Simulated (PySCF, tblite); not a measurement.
# C₂H₁₀OSi₂: bond homolysis, EPR parameters, part 2 of 4

tblite 0.8.0 and PySCF 2.14.0. Atoms count from 0. Earlier steps stand in the parts before.

## 9. Single point (C₂H₉OSi₂ radical, [CH2][SiH2]O[SiH2]C): M06-2X/def2-TZVP

Geometry: PBE0-D3(BJ)/def2-SVP.

The job: settings as JSON, then the geometry in Å.

```
{"job": {"kind": "sp", "xc": "M06-2X", "basis": "def2-TZVP", "grid": 3}, "charge": 0, "multiplicity": 2}
C     -1.963466    -0.622535     0.056174
Si    -1.412085     1.143181     0.055414
O      0.180460     1.263436    -0.395639
Si     1.716819     0.798579     0.039551
C      1.940732    -1.041612    -0.202242
H     -2.636792    -1.037850     0.814573
H     -1.672614    -1.327003    -0.732158
H     -1.612715     1.712675     1.424187
H     -2.200392     1.947532    -0.925914
H      1.957883     1.157656     1.473200
H      2.671584     1.559953    -0.817313
H      1.246553    -1.608527     0.437662
H      2.968317    -1.345190     0.053960
H      1.751223    -1.323934    -1.249436
```

Standard output:

```text
coarse grid: 50616 points
cycle   1  E = -735.7493592190  dE =  1.612e-01  |g| = 4.850e-01  |ddm| = 1.822e+00
cycle   2  E = -735.7002353086  dE =  4.912e-02  |g| = 6.361e-01  |ddm| = 5.629e-01
cycle   3  E = -735.8415936454  dE = -1.414e-01  |g| = 5.418e-02  |ddm| = 3.407e-01
cycle   4  E = -735.8427612990  dE = -1.168e-03  |g| = 2.626e-02  |ddm| = 4.971e-02
cycle   5  E = -735.8431354527  dE = -3.742e-04  |g| = 5.011e-03  |ddm| = 2.057e-02
cycle   6  E = -735.8431588610  dE = -2.341e-05  |g| = 1.866e-03  |ddm| = 5.950e-03
cycle   7  E = -735.8431634810  dE = -4.620e-06  |g| = 6.025e-04  |ddm| = 3.137e-03
final grid: 168952 points
cycle   8  E = -735.8431797965  dE = -1.492e-05  |g| = 2.028e-03  |ddm| = 1.050e-02
cycle   9  E = -735.8431801960  dE = -3.995e-07  |g| = 1.910e-03  |ddm| = 2.645e-03
cycle  10  E = -735.8431814934  dE = -1.297e-06  |g| = 4.095e-04  |ddm| = 1.097e-03
cycle  11  E = -735.8431815603  dE = -6.690e-08  |g| = 1.390e-04  |ddm| = 2.778e-04
cycle  12  E = -735.8431815761  dE = -1.579e-08  |g| = 5.803e-05  |ddm| = 1.822e-04
cycle  13  E = -735.8431815790  dE = -2.945e-09  |g| = 1.463e-05  |ddm| = 6.200e-05
converged SCF energy = -735.8431815790
```

Wall time 67 s (1 thread of AMD EPYC 7R43, shared host); peak memory 1.1 GiB.

## 10. Optimising the geometry with GFN2-xTB

This step treats CH5Si radical, labelled `C[SiH2]` (the label fixes atoms and charge, not where charge and spin sit).

The job: settings as JSON, then the geometry in Å.

```
{"job": {"kind": "relax", "xc": "GFN2-xTB", "basis": "xTB"}, "charge": 0, "multiplicity": 2}
C     -1.845900    -0.997300    -0.096900
Si    -1.676200     0.866000     0.098600
H     -2.913700    -1.265700    -0.100800
H     -1.387300    -1.526500     0.713600
H     -1.419500    -1.338200    -1.026700
H     -2.321400     1.291800     1.388300
H     -2.325300     1.577000    -1.024400
```

Standard output:

```text
step      E/eV     max force
  0    -172.61574    0.949
  1    -172.63821    0.582
  2    -172.64718    0.242
  3    -172.64895    0.187
  4    -172.65141    0.169
  5    -172.65338    0.196
  6    -172.65549    0.171
  7    -172.65695    0.139
  8    -172.65805    0.143
  9    -172.65882    0.107
 10    -172.65940    0.071
 11    -172.65993    0.068
 12    -172.66035    0.066
 13    -172.66056    0.038
 14    -172.66063    0.021
 15    -172.66066    0.017
 16    -172.66069    0.018
 17    -172.66070    0.009
```

Hardware: 1 thread of AMD EPYC 7R43, shared host.

The steps of the relaxation:

```csv
step,energy from step 0 (eV),largest force (eV/Å)
0,0.0000,0.9495
1,-0.0225,0.5824
2,-0.0314,0.2419
3,-0.0332,0.1870
4,-0.0357,0.1688
5,-0.0376,0.1961
6,-0.0397,0.1707
7,-0.0412,0.1392
8,-0.0423,0.1432
9,-0.0431,0.1066
10,-0.0437,0.0713
11,-0.0442,0.0683
12,-0.0446,0.0661
13,-0.0448,0.0382
14,-0.0449,0.0212
15,-0.0449,0.0170
16,-0.0450,0.0175
17,-0.0450,0.0086
```

Close pairs (by a distance rule), those that changed most:

```csv
bond,before (Å),after (Å),change (Å)
Si1–H5,1.504,1.458,-0.046
Si1–H6,1.479,1.458,-0.021
C0–H3,1.071,1.087,+0.015
C0–Si1,1.881,1.893,+0.012
C0–H2,1.101,1.089,-0.012
C0–H4,1.078,1.086,+0.008
```

The end geometry stands in the next job.

## 11. Vibrational analysis with GFN2-xTB

The job: settings as JSON, then the geometry in Å.

```
{"job": {"kind": "ir", "xc": "GFN2-xTB", "basis": "xTB"}, "charge": 0, "multiplicity": 2}
C     -1.870891    -1.007512    -0.098389
Si    -1.754047     0.870354     0.111475
H     -2.910296    -1.332342    -0.113618
H     -1.376379    -1.529664     0.716104
H     -1.411930    -1.333112    -1.027773
H     -2.277515     1.332233     1.391284
H     -2.288329     1.607206    -1.027369
```

Standard output:

```text
mode    cm-1     km/mol
  1     147.7      0.06
  2     487.8     33.55
  3     504.1     36.73
  4     739.0     45.16
  5     772.4    221.93
  6     833.7     56.44
  7     838.2     78.38
  8    1369.9      2.12
  9    1490.1      0.11
 10    1490.7      0.60
 11    2288.6    132.81
 12    2303.6    594.33
 13    2990.5     29.68
 14    3034.6     35.96
 15    3037.0     11.85
ZPE 133.551  H(298)-E 147.254  G(298)-E 66.569 kJ/mol  S 270.62 J/(mol K)
```

Which atoms move in the most intense modes:

```csv
cm⁻¹,km/mol,atoms
504,36.7,"H5 43 %, H6 41 %"
739,45.2,"H5 32 %, H6 32 %, C0 24 %"
772,221.9,"Si1 30 %, C0 28 %, H6 16 %, H5 16 %"
834,56.4,"H2 47 %, C0 16 %, H4 15 %, H3 14 %"
838,78.4,"H3 35 %, H4 34 %, C0 17 %"
2289,132.8,"H6 51 %, H5 47 %"
2304,594.3,"H5 49 %, H6 46 %"
3035,36.0,"H3 63 %, H4 28 %"
```

## 12. Relaxing the molecule at PBE0-D3(BJ)/def2-SVP

This step treats CH5Si radical, labelled `C[SiH2]` (the label fixes atoms and charge, not where charge and spin sit).

Settings changed since step 11:

```diff
@@ -1,2 +1,2 @@
-{"job": {"kind": "ir", "xc": "GFN2-xTB", "basis": "xTB"}, "charge": 0, "multiplicity": 2}
+{"job": {"xc": "PBE0", "basis": "def2-SVP", "d3": "d3bj", "grid": 1, "kind": "geom"}, "charge": 0, "multiplicity": 2}
 C     -1.870891    -1.007512    -0.098389
```

Standard output:

```text
step   0  E = -330.25824088  max force = 0.016314
step   1  E = -330.25999916  max force = 0.004144
step   2  E = -330.26009084  max force = 0.000864
step   3  E = -330.26010110  max force = 0.000175
optimisation converged
```

Wall time 6.9 s (1 thread of AMD EPYC 7R43, shared host).

Relaxation path:

```csv
step,energy from step 0 (eV),largest force component (eV/Å)
0,0.0000,0.8389
1,-0.0478,0.2131
2,-0.0503,0.0444
3,-0.0506,0.0090
```

Distances of close pairs at the start and the end, largest changes first:

```csv
bond,before (Å),after (Å),change (Å)
Si1–H5,1.458,1.498,+0.040
Si1–H6,1.458,1.498,+0.040
C0–H4,1.086,1.100,+0.014
C0–H3,1.087,1.100,+0.014
C0–H2,1.089,1.103,+0.014
C0–Si1,1.893,1.884,-0.010
```

Final coordinates:

```xyz
7
CH5Si
C    -1.8827   -1.0087   -0.0980
Si   -1.6802    0.8528    0.1057
H    -2.9500   -1.2856   -0.1105
H    -1.3995   -1.5483    0.7302
H    -1.4298   -1.3506   -1.0407
H    -2.2600    1.3385    1.3989
H    -2.2893    1.6076   -1.0360
```

```csv
at the end point,value
point group (found at 0.08 Å tolerance),Cs
"rotational constants (GHz, main isotopes)","72.216, 11.641, 11.067"
dipole moment (D),0.86
⟨S²⟩,0.752
```

## 13. Relaxing the molecule with GFN2-xTB

This step treats CH₅OSi radical, labelled `C[SiH2][O]` (the label fixes atoms and charge, not where charge and spin sit).

The job: settings as JSON, then the geometry in Å.

```
{"job": {"kind": "relax", "xc": "GFN2-xTB", "basis": "xTB"}, "charge": 0, "multiplicity": 2}
O     -0.053100     1.282700     0.161700
Si     1.551800     1.047000     0.043600
C      1.976100    -0.791600    -0.086100
H      2.199700     1.612100     1.275000
H      2.088800     1.770900    -1.110300
H      1.570400    -1.350100     0.768800
H      3.049800    -0.924900    -0.152300
H      1.526100    -1.204800    -0.995500
```

Standard output:

```text
step      E/eV     max force
  0    -284.02999    4.212
  1    -284.27913    0.953
  2    -284.30224    0.720
  3    -284.34720    0.455
  4    -284.36352    0.477
  5    -284.38371    0.329
  6    -284.39026    0.281
  7    -284.40150    0.372
  8    -284.41210    0.404
  9    -284.41837    0.370
 10    -284.42501    0.178
 11    -284.42778    0.116
 12    -284.42863    0.084
 13    -284.42916    0.043
 14    -284.42931    0.040
 15    -284.42941    0.025
 16    -284.42943    0.012
 17    -284.42945    0.012
 18    -284.42946    0.014
 19    -284.42947    0.018
 20    -284.42949    0.015
 21    -284.42950    0.007
```

Relaxation path:

```csv
step,energy from step 0 (eV),largest force (eV/Å)
0,0.0000,4.2125
1,-0.2491,0.9533
2,-0.2722,0.7201
3,-0.3172,0.4549
4,-0.3335,0.4769
5,-0.3537,0.3293
6,-0.3603,0.2815
7,-0.3715,0.3719
8,-0.3821,0.4044
9,-0.3884,0.3697
10,-0.3950,0.1783
11,-0.3978,0.1162
12,-0.3986,0.0840
13,-0.3992,0.0427
14,-0.3993,0.0397
15,-0.3994,0.0250
16,-0.3994,0.0122
17,-0.3995,0.0121
18,-0.3995,0.0136
19,-0.3995,0.0181
20,-0.3995,0.0153
21,-0.3995,0.0071
```

Distances of close pairs at the start and the end, largest changes first:

```csv
bond,before (Å),after (Å),change (Å)
Si1–C2,1.891,2.027,+0.136
O0–Si1,1.626,1.526,-0.100
Si1–H3,1.502,1.471,-0.031
C2–H5,1.099,1.076,-0.023
C2–H7,1.096,1.076,-0.020
C2–H6,1.084,1.076,-0.007
Si1–H4,1.464,1.471,+0.007
```

The end geometry stands in the next job.

## 14. Infrared spectrum with GFN2-xTB

The job: settings as JSON, then the geometry in Å.

```
{"job": {"kind": "ir", "xc": "GFN2-xTB", "basis": "xTB"}, "charge": 0, "multiplicity": 2}
O     -0.052123     1.153227     0.145162
Si     1.472280     1.170650     0.072839
C      1.971629    -0.787276    -0.093361
H      2.265159     1.472668     1.273901
H      2.149524     1.646297    -1.143438
H      1.559506    -1.256948     0.782530
H      3.046300    -0.834755    -0.133565
H      1.497271    -1.122678    -0.999044
```

Standard output:

```text
mode    cm-1     km/mol
  1     133.0      1.27
  2     156.8     18.14
  3     256.1     16.10
  4     449.0      8.36
  5     591.2     93.93
  6     693.7     54.02
  7     709.8      1.13
  8     722.8      1.40
  9     827.4    135.70
 10    1144.5     22.89
 11    1265.8     77.95
 12    1405.1      3.13
 13    1422.6      6.22
 14    2151.0    194.50
 15    2188.9     44.30
 16    3097.9      3.78
 17    3147.1      8.04
 18    3150.4      3.83
ZPE 140.641  H(298)-E 157.539  G(298)-E 66.849 kJ/mol  S 304.18 J/(mol K)
```

Which atoms move in the most intense modes:

```csv
cm⁻¹,km/mol,atoms
157,18.1,"O0 46 %, C2 22 %, Si1 21 %"
591,93.9,"H4 43 %, H3 43 %"
694,54.0,"H3 44 %, H4 42 %"
827,135.7,"H4 47 %, H3 47 %"
1144,22.9,"H6 28 %, H7 27 %, H5 27 %, C2 12 %"
1266,78.0,"O0 61 %, Si1 33 %"
2151,194.5,"H4 55 %, H3 41 %"
2189,44.3,"H3 56 %, H4 42 %"
```

## 15. Optimising the geometry at PBE0-D3(BJ)/def2-SVP

This step treats CH₅OSi radical, labelled `C[SiH2][O]` (the label fixes atoms and charge, not where charge and spin sit).

Settings changed since step 14:

```diff
@@ -1,2 +1,2 @@
-{"job": {"kind": "ir", "xc": "GFN2-xTB", "basis": "xTB"}, "charge": 0, "multiplicity": 2}
+{"job": {"xc": "PBE0", "basis": "def2-SVP", "d3": "d3bj", "grid": 1, "kind": "geom"}, "charge": 0, "multiplicity": 2}
 O     -0.052123     1.153227     0.145162
```

Standard output:

```text
step   0  E = -405.33059378  max force = 0.094468
step   1  E = -405.34805280  max force = 0.040096
step   2  E = -405.35116059  max force = 0.025875
step   3  E = -405.35304072  max force = 0.007361
step   4  E = -405.35322293  max force = 0.002149
step   5  E = -405.35333590  max force = 0.001158
step   6  E = -405.35334043  max force = 0.000393
optimisation converged
```

Run time: 25 s. Hardware: 1 thread of AMD EPYC 7R43, shared host.

Step by step:

```csv
step,energy from step 0 (eV),largest force component (eV/Å)
0,0.0000,4.8577
1,-0.4751,2.0618
2,-0.5597,1.3305
3,-0.6108,0.3785
4,-0.6158,0.1105
5,-0.6188,0.0595
6,-0.6190,0.0202
```

Close pairs (by a distance rule), those that changed most:

```csv
bond,before (Å),after (Å),change (Å)
O0–Si1,1.526,1.682,+0.156
Si1–C2,2.027,1.878,-0.149
C2–H6,1.076,1.102,+0.025
Si1–H3,1.471,1.495,+0.024
Si1–H4,1.471,1.495,+0.024
C2–H5,1.076,1.099,+0.023
C2–H7,1.076,1.099,+0.023
```

Where it ended (Å):

```xyz
8
CH5OSi
O    -0.0438    1.1963    0.1486
Si    1.6313    1.0714    0.0590
C     1.9161   -0.7790   -0.0913
H     2.2819    1.6112    1.2915
H     2.1673    1.7890   -1.1376
H     1.5112   -1.3093    0.7824
H     3.0010   -0.9636   -0.1452
H     1.4451   -1.1744   -1.0025
```

```csv
at the end point,value
point group (found at 0.08 Å tolerance),Cs
"rotational constants (GHz, main isotopes)","17.847, 7.335, 5.743"
dipole moment (D),2.06
⟨S²⟩,0.754
```

## 16. Single point (CH₅Si radical): M06-2X/def2-TZVP

Geometry: PBE0-D3(BJ)/def2-SVP.

The job: settings as JSON, then the geometry in Å.

```
{"job": {"kind": "sp", "xc": "M06-2X", "basis": "def2-TZVP", "grid": 3}, "charge": 0, "multiplicity": 2}
C     -1.882658    -1.008717    -0.098026
Si    -1.680207     0.852760     0.105746
H     -2.949996    -1.285611    -0.110542
H     -1.399512    -1.548312     0.730222
H     -1.429827    -1.350612    -1.040675
H     -2.260038     1.338546     1.398856
H     -2.289324     1.607583    -1.035993
```

Standard output:

```text
coarse grid: 23952 points
cycle   1  E = -330.5100622703  dE = -1.285e-01  |g| = 1.663e-01  |ddm| = 1.249e+00
cycle   2  E = -330.5184025559  dE = -8.340e-03  |g| = 1.278e-01  |ddm| = 2.069e-01
cycle   3  E = -330.5266096599  dE = -8.207e-03  |g| = 2.312e-02  |ddm| = 9.070e-02
cycle   4  E = -330.5270507598  dE = -4.411e-04  |g| = 5.782e-03  |ddm| = 3.472e-02
cycle   5  E = -330.5270827197  dE = -3.196e-05  |g| = 1.794e-03  |ddm| = 9.459e-03
cycle   6  E = -330.5270879604  dE = -5.241e-06  |g| = 4.594e-04  |ddm| = 4.475e-03
final grid: 82344 points
cycle   7  E = -330.5271053253  dE = -4.331e-06  |g| = 1.086e-03  |ddm| = 3.575e-03
cycle   8  E = -330.5271055663  dE = -2.410e-07  |g| = 7.867e-04  |ddm| = 1.280e-03
cycle   9  E = -330.5271058483  dE = -2.821e-07  |g| = 1.554e-04  |ddm| = 5.427e-04
cycle  10  E = -330.5271058659  dE = -1.753e-08  |g| = 5.055e-05  |ddm| = 1.632e-04
cycle  11  E = -330.5271058701  dE = -4.179e-09  |g| = 1.108e-05  |ddm| = 1.318e-04
converged SCF energy = -330.5271058701
```

Wall time 9.9 s (1 thread of AMD EPYC 7R43, shared host).

## 17. Single point (CH5OSi radical): M06-2X/def2-TZVP

Geometry: PBE0-D3(BJ)/def2-SVP.

The job: settings as JSON, then the geometry in Å.

```
{"job": {"kind": "sp", "xc": "M06-2X", "basis": "def2-TZVP", "grid": 3}, "charge": 0, "multiplicity": 2}
O     -0.043763     1.196327     0.148632
Si     1.631306     1.071400     0.059003
C      1.916093    -0.779021    -0.091298
H      2.281932     1.611196     1.291533
H      2.167301     1.788955    -1.137589
H      1.511220    -1.309324     0.782392
H      3.001022    -0.963594    -0.145171
H      1.445137    -1.174439    -1.002485
```

Standard output:

```text
coarse grid: 29136 points
cycle   1  E = -405.5009173413  dE =  1.460e-01  |g| = 6.409e-01  |ddm| = 1.357e+00
cycle   2  E = -404.7255331232  dE =  7.754e-01  |g| = 1.486e+00  |ddm| = 1.980e+00
cycle   3  E = -405.7407766818  dE = -1.015e+00  |g| = 1.826e-01  |ddm| = 1.711e+00
cycle   4  E = -405.7616372253  dE = -2.086e-02  |g| = 9.262e-02  |ddm| = 1.755e-01
cycle   5  E = -405.7694957152  dE = -7.858e-03  |g| = 2.764e-02  |ddm| = 1.065e-01
cycle   6  E = -405.7707417408  dE = -1.246e-03  |g| = 8.882e-03  |ddm| = 5.632e-02
cycle   7  E = -405.7708037430  dE = -6.200e-05  |g| = 4.284e-03  |ddm| = 8.809e-03
cycle   8  E = -405.7708329416  dE = -2.920e-05  |g| = 1.792e-03  |ddm| = 6.001e-03
cycle   9  E = -405.7708450598  dE = -1.212e-05  |g| = 1.053e-03  |ddm| = 4.685e-03
cycle  10  E = -405.7708504330  dE = -5.373e-06  |g| = 7.007e-04  |ddm| = 3.107e-03
final grid: 96424 points
cycle  11  E = -405.7709109536  dE = -8.884e-06  |g| = 1.607e-03  |ddm| = 5.167e-03
cycle  12  E = -405.7709117220  dE = -7.685e-07  |g| = 1.534e-03  |ddm| = 1.715e-03
cycle  13  E = -405.7709128200  dE = -1.098e-06  |g| = 3.824e-04  |ddm| = 8.977e-04
cycle  14  E = -405.7709132147  dE = -3.947e-07  |g| = 2.743e-04  |ddm| = 5.481e-04
cycle  15  E = -405.7709137059  dE = -4.912e-07  |g| = 1.756e-04  |ddm| = 9.476e-04
cycle  16  E = -405.7709139816  dE = -2.757e-07  |g| = 1.175e-04  |ddm| = 9.132e-04
cycle  17  E = -405.7709140680  dE = -8.642e-08  |g| = 7.694e-05  |ddm| = 4.851e-04
cycle  18  E = -405.7709141105  dE = -4.251e-08  |g| = 7.432e-05  |ddm| = 2.304e-04
cycle  19  E = -405.7709141577  dE = -4.714e-08  |g| = 7.256e-05  |ddm| = 2.547e-04
cycle  20  E = -405.7709143372  dE = -1.795e-07  |g| = 6.644e-05  |ddm| = 1.028e-03
cycle  21  E = -405.7709149105  dE = -5.733e-07  |g| = 4.274e-05  |ddm| = 4.454e-03
cycle  22  E = -405.7709151056  dE = -1.950e-07  |g| = 2.514e-05  |ddm| = 2.977e-03
cycle  23  E = -405.7709151459  dE = -4.034e-08  |g| = 1.353e-05  |ddm| = 1.558e-03
cycle  24  E = -405.7709151498  dE = -3.929e-09  |g| = 3.736e-06  |ddm| = 5.020e-04
converged SCF energy = -405.7709151498
```

Wall time 34 s (1 thread of AMD EPYC 7R43, shared host).

## 18. Geometry optimisation with GFN2-xTB

This step treats CH7OSi2 radical, labelled `C[SiH2]O[SiH2]` (the label fixes atoms and charge, not where charge and spin sit).

The job: settings as JSON, then the geometry in Å.

```
{"job": {"kind": "relax", "xc": "GFN2-xTB", "basis": "xTB"}, "charge": 0, "multiplicity": 2}
Si    -1.649200     0.851200     0.116400
O     -0.080100     1.297400     0.144000
Si     1.579900     1.030700     0.069800
C      1.956100    -0.769400    -0.109900
H     -2.313600     1.289700     1.408400
H     -2.336700     1.569400    -1.022200
H      2.202600     1.603300     1.284600
H      2.103500     1.783700    -1.116600
H      1.590400    -1.355200     0.776400
H      3.040000    -0.933500    -0.136000
H      1.507700    -1.217700    -1.007400
```

Standard output:

```text
step      E/eV     max force
  0    -360.95885    1.941
  1    -361.07596    0.713
  2    -361.10643    0.465
  3    -361.12426    0.343
  4    -361.13219    0.265
  5    -361.13951    0.264
  6    -361.14807    0.408
  7    -361.15996    0.473
  8    -361.16972    0.285
  9    -361.17521    0.140
 10    -361.17804    0.140
 11    -361.17976    0.134
 12    -361.18081    0.090
 13    -361.18152    0.055
 14    -361.18200    0.052
 15    -361.18233    0.047
 16    -361.18257    0.045
 17    -361.18279    0.052
 18    -361.18310    0.059
 19    -361.18348    0.062
 20    -361.18383    0.048
 21    -361.18409    0.057
 22    -361.18437    0.063
 23    -361.18476    0.077
 24    -361.18524    0.076
 25    -361.18559    0.050
 26    -361.18579    0.043
 27    -361.18600    0.068
 28    -361.18637    0.118
 29    -361.18704    0.163
 30    -361.18799    0.165
 31    -361.18889    0.099
 32    -361.18953    0.097
 33    -361.19007    0.096
 34    -361.19101    0.140
 35    -361.19312    0.217
 36    -361.19681    0.266
 37    -361.19635    0.417
 38    -361.20049    0.115
 39    -361.20136    0.083
 40    -361.20227    0.063
 41    -361.20341    0.114
 42    -361.20434    0.131
 43    -361.20681    0.138
 44    -361.20775    0.080
 45    -361.20805    0.033
 46    -361.20813    0.025
 47    -361.20820    0.039
 48    -361.20826    0.025
 49    -361.20835    0.016
 50    -361.20838    0.014
 51    -361.20841    0.010
```

Along the way: (not every step is listed)

```csv
step,energy from step 0 (eV),largest force (eV/Å)
0,0.0000,1.9411
1,-0.1171,0.7127
2,-0.1476,0.4653
3,-0.1654,0.3429
4,-0.1733,0.2647
5,-0.1807,0.2637
6,-0.1892,0.4082
7,-0.2011,0.4725
8,-0.2109,0.2852
11,-0.2209,0.1339
14,-0.2232,0.0517
17,-0.2239,0.0516
20,-0.2250,0.0484
23,-0.2259,0.0773
26,-0.2269,0.0426
29,-0.2282,0.1630
32,-0.2307,0.0974
35,-0.2343,0.2173
38,-0.2416,0.1153
41,-0.2446,0.1140
44,-0.2489,0.0797
46,-0.2493,0.0250
47,-0.2493,0.0390
48,-0.2494,0.0250
49,-0.2495,0.0160
50,-0.2495,0.0139
51,-0.2496,0.0099
```

Distances of close pairs at the start and the end, largest changes first:

```csv
bond,before (Å),after (Å),change (Å)
O1–Si2,1.683,1.622,-0.061
Si0–H4,1.518,1.456,-0.061
Si0–H5,1.512,1.456,-0.055
Si2–C3,1.848,1.893,+0.045
C3–H8,1.124,1.087,-0.037
Si2–H7,1.500,1.465,-0.035
Si2–H6,1.480,1.465,-0.015
C3–H10,1.099,1.087,-0.012
```

The end geometry stands in the next job.

## 19. Infrared spectrum with GFN2-xTB

The job: settings as JSON, then the geometry in Å.

```
{"job": {"kind": "ir", "xc": "GFN2-xTB", "basis": "xTB"}, "charge": 0, "multiplicity": 2}
Si    -1.812266     1.093127     0.147541
O     -0.240740     0.698307     0.049720
Si     1.369817     0.886481     0.048564
C      2.138954    -0.836137    -0.103421
H     -2.053806     1.687915     1.454706
H     -2.140458     1.932279    -0.996392
H      1.732731     1.534470     1.311260
H      1.702409     1.732706    -1.099629
H      1.869415    -1.469394     0.737443
H      3.222335    -0.769174    -0.133606
H      1.812303    -1.340829    -1.008636
```

Standard output:

```text
mode    cm-1     km/mol
  1     -31.5      2.12
  2      64.2      1.70
  3      74.8      1.50
  4     120.2      0.58
  5     197.4      6.09
  6     474.5     53.51
  7     560.5     21.98
  8     564.4     34.79
  9     617.6     62.01
 10     638.0    106.87
 11     702.3    244.26
 12     727.9    106.99
 13     769.9     15.41
 14     786.8    321.73
 15     823.6     90.81
 16     853.3    195.47
 17    1084.4    641.65
 18    1375.8     14.53
 19    1489.1      0.21
 20    1490.4      0.07
 21    2221.9    335.74
 22    2247.3    166.93
 23    2292.3    695.00
 24    2296.7    104.91
 25    3032.8     36.32
 26    3036.2     20.67
 27    3045.5     31.90
ZPE 189.126  H(298)-E 212.665  G(298)-E 104.008 kJ/mol  S 364.44 J/(mol K)
```

The strongest bands and the atoms that carry them (share of the mass-weighted mode):

```csv
cm⁻¹,km/mol,atoms
702,244.3,"H7 29 %, H6 29 %, C3 14 %, H9 11 %"
728,107.0,"H4 40 %, H5 39 %"
787,321.7,"H6 33 %, H7 33 %, Si2 21 %"
853,195.5,"H9 32 %, C3 14 %, Si2 12 %, H6 11 %"
1084,641.6,"O1 78 %, Si0 10 %"
2222,335.7,"H6 53 %, H7 42 %"
2247,166.9,"H7 54 %, H6 44 %"
2292,695.0,"H4 56 %, H5 38 %"
```

(Part 2 of 4 ends here.)
